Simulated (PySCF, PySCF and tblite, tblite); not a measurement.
# C₇H₁₀O: conformers and averaged spectra, part 2 of 2

PySCF and tblite. Atoms count from 0.

## 9. Couplings, conformer 1: B3LYP/pcSseg-1+pcJ-1

What the job is given:

```
{"job": {"xc": "B3LYP", "basis": {"default": "pcSseg-1", "H": "pcJ-1"}, "nuclei": ["H", "F", "P", "Si", "B"], "kind": "j"}, "charge": 0, "multiplicity": 1}
C      3.348884     0.463503    -0.186097
C      2.192182     0.325350     0.146264
C      0.796341     0.138221     0.518501
C     -0.148568     1.075977    -0.248207
C     -1.597310     0.757233     0.099979
C     -1.870998    -0.727332    -0.078679
O     -0.979410    -1.510067     0.673625
C      0.354122    -1.318589     0.302317
H      4.375927     0.591689    -0.473158
H      0.691973     0.347576     1.599092
H      0.097647     2.125643    -0.026840
H      0.019670     0.931758    -1.330038
H     -1.798648     1.030020     1.149935
H     -2.287499     1.345244    -0.526076
H     -1.795640    -0.995115    -1.154359
H     -2.883877    -0.991668     0.258992
H      0.511384    -1.583675    -0.764349
H      0.965061    -1.999451     0.912022
```

Standard output:

```text
coarse grid: 14888 points
cycle   1  E = -347.7213967099  dE =  1.010e+00  |g| = 6.679e-01  |ddm| = 3.740e+00
cycle   2  E = -347.6433014547  dE =  7.810e-02  |g| = 9.436e-01  |ddm| = 1.751e+00
cycle   3  E = -347.8105121293  dE = -1.672e-01  |g| = 1.401e-01  |ddm| = 1.194e+00
cycle   4  E = -347.8140990060  dE = -3.587e-03  |g| = 3.875e-02  |ddm| = 1.586e-01
cycle   5  E = -347.8143615409  dE = -2.625e-04  |g| = 2.154e-02  |ddm| = 4.677e-02
cycle   6  E = -347.8144555772  dE = -9.404e-05  |g| = 9.004e-03  |ddm| = 2.040e-02
cycle   7  E = -347.8144750772  dE = -1.950e-05  |g| = 1.562e-03  |ddm| = 6.709e-03
cycle   8  E = -347.8144756735  dE = -5.963e-07  |g| = 2.256e-04  |ddm| = 1.585e-03
final grid: 143384 points
cycle   9  E = -347.8939760408  dE = -6.069e-05  |g| = 6.413e-03  |ddm| = 4.452e-02
cycle  10  E = -347.8939673556  dE =  8.685e-06  |g| = 9.157e-03  |ddm| = 1.232e-02
cycle  11  E = -347.8939847657  dE = -1.741e-05  |g| = 1.731e-03  |ddm| = 8.253e-03
cycle  12  E = -347.8939853618  dE = -5.961e-07  |g| = 6.418e-04  |ddm| = 1.664e-03
cycle  13  E = -347.8939854525  dE = -9.071e-08  |g| = 2.005e-04  |ddm| = 5.736e-04
cycle  14  E = -347.8939854611  dE = -8.595e-09  |g| = 5.469e-05  |ddm| = 2.104e-04
cycle  15  E = -347.8939854617  dE = -5.858e-10  |g| = 1.244e-05  |ddm| = 6.687e-05
converged SCF energy = -347.8939854617

Indirect spin-spin couplings (Hz)
  i      j    bonds     total        FC       PSO       DSO        SD
  8 H    9 H    4     -3.960    -3.743     1.178    -1.395         -
  8 H   12 H    6     -0.170    -0.027     0.679    -0.822         -
  8 H   13 H    6     -0.226    -0.088     0.657    -0.796         -
  9 H   10 H    3      4.308     4.284    -0.043     0.066         -
  9 H   11 H    3     13.109    13.433     2.181    -2.505         -
  9 H   13 H    4     -0.640    -0.445     1.254    -1.448         -
  9 H   14 H    5     -0.308    -0.049     1.311    -1.570         -
  9 H   16 H    3     11.361    11.713     2.158    -2.510         -
  9 H   17 H    3      5.030     4.978    -0.104     0.157         -
 10 H   11 H    2    -14.847   -14.878     1.747    -1.716         -
 10 H   12 H    3      4.431     4.457     0.037    -0.063         -
 10 H   13 H    3      3.107     3.208     0.337    -0.438         -
 10 H   14 H    4     -0.715    -0.505     1.274    -1.484         -
 10 H   15 H    4      1.672     1.892     1.489    -1.709         -
 10 H   16 H    4     -0.673    -0.470     1.280    -1.483         -
 10 H   17 H    4      1.956     2.184     1.533    -1.760         -
 11 H   12 H    3     14.477    14.840     2.199    -2.561         -
 11 H   13 H    3      4.533     4.551     0.021    -0.039         -
 11 H   15 H    4     -0.582    -0.335     1.276    -1.524         -
 11 H   17 H    4     -0.536    -0.300     1.281    -1.516         -
 12 H   13 H    2    -14.929   -14.931     1.915    -1.913         -
 12 H   14 H    3     13.203    13.612     2.217    -2.626         -
 12 H   15 H    3      5.217     5.242     0.019    -0.045         -
 12 H   16 H    5     -0.316    -0.042     1.343    -1.617         -
 13 H   14 H    3      2.514     2.514     0.048    -0.049         -
 13 H   15 H    3      1.727     1.808     0.327    -0.408         -
 13 H   16 H    5     -0.226    -0.041     0.862    -1.047         -
 13 H   17 H    5      0.525     0.817     1.552    -1.843         -
 14 H   15 H    2    -12.993   -12.887     1.704    -1.809         -
 14 H   16 H    4      0.260    -0.013    -1.599     1.873         -
 14 H   17 H    4     -0.748    -0.454     1.416    -1.710         -
 15 H   16 H    4     -0.709    -0.411     1.421    -1.719         -
 16 H   17 H    2    -12.846   -12.798     1.589    -1.637         -
```

It took 34 s on 1 thread of Arm Neoverse V2, shared host; peak memory 1 GiB.

Key values: HOMO -7.02 eV, LUMO 0.88 eV; dipole 1.29 D.

## 10. Couplings, conformer 2: B3LYP/pcSseg-1+pcJ-1

What the job is given:

```
{"job": {"xc": "B3LYP", "basis": {"default": "pcSseg-1", "H": "pcJ-1"}, "nuclei": ["H", "F", "P", "Si", "B"], "kind": "j"}, "charge": 0, "multiplicity": 1}
C      2.857354    -0.030464     0.833274
C      1.899825     0.209004     0.131323
C      0.745851     0.490646    -0.719427
C     -0.060566    -0.783909    -1.025363
C     -0.806013    -1.245758     0.220494
C     -1.620812    -0.099915     0.799823
O     -0.826692     1.028209     1.063188
C     -0.193057     1.524966    -0.076572
H      3.706077    -0.236477     1.458325
H      1.120774     0.919036    -1.665848
H     -0.783794    -0.546429    -1.825490
H      0.602492    -1.572416    -1.411826
H     -1.468104    -2.095736    -0.011082
H     -0.082078    -1.590165     0.977896
H     -2.087557    -0.384061     1.754386
H     -2.437775     0.169999     0.095515
H      0.366945     2.420224     0.229019
H     -0.941627     1.829564    -0.839290
```

Standard output:

```text
coarse grid: 14888 points
cycle   1  E = -347.7137851012  dE =  1.015e+00  |g| = 6.844e-01  |ddm| = 3.728e+00
cycle   2  E = -347.6149439341  dE =  9.884e-02  |g| = 1.002e+00  |ddm| = 1.784e+00
cycle   3  E = -347.8089147628  dE = -1.940e-01  |g| = 1.353e-01  |ddm| = 1.248e+00
cycle   4  E = -347.8121484284  dE = -3.234e-03  |g| = 3.998e-02  |ddm| = 1.398e-01
cycle   5  E = -347.8125049755  dE = -3.565e-04  |g| = 1.152e-02  |ddm| = 4.772e-02
cycle   6  E = -347.8125315018  dE = -2.653e-05  |g| = 3.296e-03  |ddm| = 1.499e-02
cycle   7  E = -347.8125339449  dE = -2.443e-06  |g| = 1.285e-03  |ddm| = 3.538e-03
final grid: 143384 points
cycle   8  E = -347.8915673656  dE = -5.281e-05  |g| = 6.726e-03  |ddm| = 3.773e-02
cycle   9  E = -347.8915553834  dE =  1.198e-05  |g| = 1.005e-02  |ddm| = 1.201e-02
cycle  10  E = -347.8915767489  dE = -2.137e-05  |g| = 2.019e-03  |ddm| = 7.616e-03
cycle  11  E = -347.8915777096  dE = -9.607e-07  |g| = 5.321e-04  |ddm| = 1.854e-03
cycle  12  E = -347.8915777683  dE = -5.874e-08  |g| = 1.909e-04  |ddm| = 6.137e-04
cycle  13  E = -347.8915777754  dE = -7.128e-09  |g| = 4.873e-05  |ddm| = 2.088e-04
cycle  14  E = -347.8915777759  dE = -4.370e-10  |g| = 1.089e-05  |ddm| = 6.183e-05
converged SCF energy = -347.8915777759

Indirect spin-spin couplings (Hz)
  i      j    bonds     total        FC       PSO       DSO        SD
  8 H    9 H    4     -4.126    -3.902     1.197    -1.421         -
  8 H   10 H    5     -0.378    -0.157     1.068    -1.289         -
  8 H   12 H    6     -0.219    -0.055     0.706    -0.871         -
  8 H   13 H    6     -0.160    -0.071    -0.080    -0.009         -
  8 H   15 H    7     -0.220    -0.032     0.880    -1.068         -
  8 H   17 H    5     -0.441    -0.214     1.076    -1.303         -
  9 H   10 H    3      5.288     5.210    -0.269     0.347         -
  9 H   11 H    3      2.819     2.872     0.261    -0.314         -
  9 H   12 H    4      0.819     1.021     1.457    -1.659         -
  9 H   13 H    4     -0.866    -0.636     1.381    -1.611         -
  9 H   14 H    5      0.536     0.825     1.554    -1.844         -
  9 H   15 H    5     -0.205    -0.045     0.801    -0.961         -
  9 H   16 H    3      1.776     1.782     0.196    -0.202         -
  9 H   17 H    3      3.039     2.928    -0.296     0.407         -
 10 H   11 H    2    -14.299   -14.303     1.816    -1.812         -
 10 H   12 H    3      4.263     4.292     0.053    -0.082         -
 10 H   13 H    3     14.609    14.969     2.189    -2.549         -
 10 H   14 H    4     -0.578    -0.324     1.289    -1.542         -
 10 H   16 H    4     -0.246    -0.016     1.262    -1.492         -
 11 H   12 H    3      3.196     3.287     0.303    -0.393         -
 11 H   13 H    3      4.320     4.329    -0.023     0.014         -
 11 H   14 H    4      1.696     1.916     1.491    -1.711         -
 11 H   15 H    4     -0.714    -0.507     1.262    -1.469         -
 11 H   16 H    4      2.256     2.488     1.553    -1.785         -
 11 H   17 H    4     -0.435    -0.241     1.258    -1.451         -
 12 H   13 H    2    -14.944   -14.963     1.862    -1.843         -
 12 H   14 H    3      1.740     1.819     0.304    -0.383         -
 12 H   15 H    3      2.614     2.610     0.018    -0.013         -
 12 H   16 H    5      0.610     0.903     1.565    -1.858         -
 12 H   17 H    5     -0.246    -0.058     0.871    -1.059         -
 13 H   14 H    3      5.260     5.272    -0.040     0.028         -
 13 H   15 H    3     13.373    13.766     2.175    -2.568         -
 13 H   17 H    5     -0.329    -0.052     1.337    -1.614         -
 14 H   15 H    2    -12.913   -12.809     1.678    -1.782         -
 14 H   17 H    4     -0.749    -0.444     1.448    -1.753         -
 15 H   16 H    4     -0.778    -0.486     1.421    -1.713         -
 15 H   17 H    4      0.376     0.121    -1.549     1.804         -
 16 H   17 H    2    -12.464   -12.384     1.642    -1.722         -
```

It took 33 s on 1 thread of Arm Neoverse V2, shared host; peak memory 1 GiB.

Key values: HOMO -6.95 eV, LUMO 0.70 eV; dipole 1.65 D.

## 11. Averages: properties at PBE0/pcSseg-1

What the job is given:

```
{"job": {"study": "conf", "smiles": "C#C[C@H]1CCCOC1", "search": {"seed": 713, "n_embed": 90, "ff_keep": 14, "window": 4.0, "nmax": 5, "temps": [220, 260, 298.15, 340, 380], "t_ref": 298.15, "order": 0.002, "geom": true}, "level": {"nmr": {"xc": "PBE0", "basis": "pcSseg-1"}, "sp": {"xc": "PBE0", "basis": "def2-TZVP"}, "j": {"xc": "B3LYP", "basis": {"default": "pcSseg-1", "H": "pcJ-1"}, "nuclei": ["H", "F", "P", "Si", "B"], "top": 4}}, "kind": "conf"}, "charge": 0, "multiplicity": 1}
C      3.348884     0.463503    -0.186097
C      2.192182     0.325350     0.146264
C      0.796341     0.138221     0.518501
C     -0.148568     1.075977    -0.248207
C     -1.597310     0.757233     0.099979
C     -1.870998    -0.727332    -0.078679
O     -0.979410    -1.510067     0.673625
C      0.354122    -1.318589     0.302317
H      4.375927     0.591689    -0.473158
H      0.691973     0.347576     1.599092
H      0.097647     2.125643    -0.026840
H      0.019670     0.931758    -1.330038
H     -1.798648     1.030020     1.149935
H     -2.287499     1.345244    -0.526076
H     -1.795640    -0.995115    -1.154359
H     -2.883877    -0.991668     0.258992
H      0.511384    -1.583675    -0.764349
H      0.965061    -1.999451     0.912022
```

Standard output:

```text
conformer  sym    E(xTB)   E(DFT)   G(298.15 K)  weight  dipole/D
    1     C1      0.000    0.000    0.000   0.9110    1.269
    2     C1      0.913    1.340    1.378   0.0890    1.659

mean shielding (ppm) by class
class atoms           220 K      260 K   298.15 K      340 K      380 K
  0 C  0            108.536     108.55    108.563    108.578     108.59
  1 C  1             96.361     96.314     96.268      96.22     96.177
  2 C  2            154.927     154.94    154.953    154.966    154.978
  3 C  3            151.798    151.835    151.871    151.909    151.943
  4 C  4            157.168    157.247    157.325    157.406    157.479
  5 C  5            115.762    115.744    115.726    115.707    115.691
  6 O  6            283.338    283.607    283.869    284.147    284.394
  7 C  7            111.132    111.145    111.157    111.171    111.183
  8 H  8             29.383     29.382     29.381      29.38     29.379
  9 H  9             29.023     29.026     29.029     29.032     29.034
 10 H  10            29.357     29.369     29.381     29.393     29.405
 11 H  11            29.979     29.966     29.954     29.941     29.929
 12 H  12            29.825     29.837     29.849     29.861     29.872
 13 H  13            30.051     30.027     30.005      29.98     29.959
 14 H  14            28.141     28.122     28.103     28.084     28.067
 15 H  15            27.528     27.543     27.558     27.573     27.587
 16 H  16            28.224     28.203     28.182      28.16      28.14
 17 H  17            27.362     27.379     27.396     27.414      27.43
```

The search (ETKDG and KDG, MMFF94s, GFN2-xTB) embedded 90 structures, kept 8 distinct ones after the force field and 8 after xTB; 2 were carried on (window 4.0 kcal/mol at the search's own energies). Energies: PBE0/def2-TZVP with D3(BJ).

The conformers at 298 K:

```csv
no.,group,mirror pair,ΔE xTB,ΔE DFT,ΔG,weight (%),μ (D),"A, B, C (GHz)"
1,C1,no,0.00,0.00,0.00,91.1,1.27,"4.49, 1.43, 1.16"
2,C1,no,0.91,1.34,1.38,8.9,1.66,"3.21, 1.77, 1.56"
```

Energies in kcal/mol. ΔG holds xTB vibrations and rotation, symmetry numbers and mirror pairs.

Weights (%) by temperature:

```csv
no.,220 K,260 K,298 K,340 K,380 K
1,95.7,93.4,91.1,88.7,86.6
2,4.3,6.6,8.9,11.3,13.4
```

How the weights hang on the way they are made:

```csv
scheme,1,2,mean μ (D)
DFT free energy,91,9,1.30
"DFT energy, symmetry counted",91,9,1.31
DFT energy alone,91,9,1.31
"xTB energy, symmetry counted",82,18,1.34
xTB free energy,83,17,1.33
lowest conformer only,100,0,1.27
equal weights,50,50,1.46
conformers found from three starts alone,100,0,1.27
```

Shifts against references run at the same level (17O H2O 334.6, 1H TMS 31.27, 13C TMS 184.4 ppm of shielding), by class of atoms, at 298 K:

```csv
atoms,environment,no. 1,no. 2,average
C1,alkyne carbon,88.0,90.0,88.1
C0,terminal alkyne carbon,75.9,75.3,75.8
C7,sp3 CH2 bonded to O,73.3,72.7,73.3
C5,sp3 CH2 bonded to O,68.6,69.4,68.7
C3,sp3 CH2 in a ring,32.7,31.1,32.5
C2,propargylic sp3 CH,29.5,28.9,29.5
C4,sp3 CH2 in a ring,27.4,24.0,27.1
H17,hydrogen on an sp3 CH2 bonded to O,3.94,3.19,3.87
H15,hydrogen on an sp3 CH2 bonded to O,3.77,3.12,3.71
H14,hydrogen on an sp3 CH2 bonded to O,3.09,3.90,3.16
H16,hydrogen on an sp3 CH2 bonded to O,3.00,3.93,3.09
H9,hydrogen on a propargylic sp3 CH,2.25,2.13,2.24
H8,hydrogen on a terminal alkyne carbon,1.88,1.93,1.89
H10,hydrogen on an sp3 CH2 in a ring,1.93,1.41,1.89
H12,hydrogen on an sp3 CH2 in a ring,1.46,0.95,1.42
H11,hydrogen on an sp3 CH2 in a ring,1.27,1.81,1.31
H13,hydrogen on an sp3 CH2 in a ring,1.17,2.18,1.26
O6,ether oxygen,51.7,40.1,50.7
```

Couplings (Hz, B3LYP/pcSseg-1+pcJ-1; one pair named for each class, the eight largest averages at most for each number of bonds), from conformers that hold 100 % of the weight:

```csv
pair,bonds,no. 1,no. 2,average
H12–H13,2,-14.9,-14.9,-14.9
H10–H11,2,-14.8,-14.3,-14.8
H14–H15,2,-13.0,-12.9,-13.0
H16–H17,2,-12.8,-12.5,-12.8
H11–H12,3,14.5,3.2,13.5
H9–H11,3,13.1,2.8,12.2
H12–H14,3,13.2,1.7,12.2
H9–H16,3,11.4,1.8,10.5
H12–H15,3,5.2,2.6,5.0
H9–H17,3,5.0,3.0,4.8
H11–H13,3,4.5,4.3,4.5
H10–H12,3,4.4,4.3,4.4
H8–H9,4,-4.0,-4.1,-4.0
H10–H17,4,2.0,0.0,1.8
H10–H15,4,1.7,0.0,1.5
H14–H17,4,-0.8,-0.8,-0.8
H15–H16,4,-0.7,-0.8,-0.7
H10–H14,4,-0.7,-0.6,-0.7
H9–H13,4,-0.6,-0.9,-0.7
H10–H16,4,-0.7,-0.2,-0.6
```

Effective distances for nuclear Overhauser effects, ⟨r⁻⁶⟩^(−1/6) as a mean over all pairs of two classes, so longer than the nearest pair where a class holds remote atoms (Å): H10···H11 1.77; H12···H13 1.77; H14···H15 1.78; H16···H17 1.79; H9···H17 2.45; H14···H16 2.45; H12···H15 2.46; H9···H10 2.47.

## 12. What came out

The summary covers parts 1 to 2.

| quantity | value |
| --- | --- |
| conformers | 2; the first in weight is no. 1 (C1), 91 % at 298 K |
| root-mean-square dipole | 1.31 D |
| averaged 13C shifts (PBE0/pcSseg-1) | 88.1, 75.8, 73.3, 68.7, 32.5, 29.5, 27.1 ppm |
| averaged 1H shifts (PBE0/pcSseg-1) | 3.87, 3.71, 3.16, 3.09, 2.24, 1.89, 1.89, 1.42, 1.31, 1.26 ppm |

**Reading.** Conformer 1 leads with 91 % at 298 K, and its share goes from 96 % at 220 K to 87 % at 380 K. Among conformers over 5 %, H13 differs by 1.01 ppm, while the average moves by 0.09 ppm from 220 to 380 K. 
